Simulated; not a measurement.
# Cu2Te: the cost of one run

Method: DFT PBE, scalar-relativistic, plane waves, PAW.

## Step 1: The system as given

Symmetry: Cmcm, No. 63, orthorhombic system. The conventional cell has a = 9.540 Å, b = 5.410 Å, c = 5.268 Å, α = 90.00°, β = 90.00°, γ = 90.00°. Cu (site symmetry m) has 5 Cu at 3.06 to 3.24 Å and 5 Te at 3.11 to 3.15 Å as nearest neighbours. Around Te (site symmetry m2m) lie 10 Cu at 3.11 to 3.15 Å.

Coordinates:

```cif
data_structure
_symmetry_space_group_name_H-M 'P 1'
_symmetry_Int_Tables_number 1
_cell_length_a 5.4837
_cell_length_b 5.4837
_cell_length_c 5.2684
_cell_angle_alpha 90.000
_cell_angle_beta 90.000
_cell_angle_gamma 59.114
_cell_volume 135.96
loop_
_atom_site_label
_atom_site_type_symbol
_atom_site_fract_x
_atom_site_fract_y
_atom_site_fract_z
_atom_site_occupancy
Cu1 Cu 0.89000 0.45000 0.25000 1
Cu2 Cu 0.55000 0.11000 0.25000 1
Cu3 Cu 0.45000 0.89000 0.75000 1
Cu4 Cu 0.11000 0.55000 0.75000 1
Te1 Te 0.78000 0.22000 0.75000 1
Te2 Te 0.22000 0.78000 0.25000 1
```

(A quick probe on a coarse mesh, which set the mesh and smearing, is not shown.)

## Step 3: Coarse relaxation

File input.yaml:

```yaml
crystal:
  lattice:
    - [4.7700843882, -2.7050348865, 0.0]
    - [4.7700843882, 2.7050348865, 0.0]
    - [0.0, 0.0, 5.2683506895]
  atoms:
    - { symbol: Cu, position: [0.89, 0.45, 0.25] }
    - { symbol: Cu, position: [0.55, 0.11, 0.25] }
    - { symbol: Cu, position: [0.45, 0.89, 0.75] }
    - { symbol: Cu, position: [0.11, 0.55, 0.75] }
    - { symbol: Te, position: [0.78, 0.22, 0.75] }
    - { symbol: Te, position: [0.22, 0.78, 0.25] }
basis:
  ecutwfc: 420
kpoints:
  mp_grid: { grid: [4, 4, 4] }
hamiltonian:
  xc: pbe
scf:
  occupations: { method: gaussian, width: 0.1 }
  lower_state_search: "off"
output:
  forces: true
  stress: true
  eigenvalues: true
relax:
  adjacent_minimum: "off"
  f_tol: 0.04
  max_steps: 70
  cell: { stress_tol: 0.4 }
```

Command:

```sh
$ dft run input.yaml --threads 1 --pin off --max-ram 2560MiB --backend cpu --events-out ev --progress --plain --runs-dir out
```

**Question.** How long does this run take on 1 thread of an x86-64 CPU, shared host, and how much memory does it need?

About 3.6 min, with a peak of 0.51 GiB.
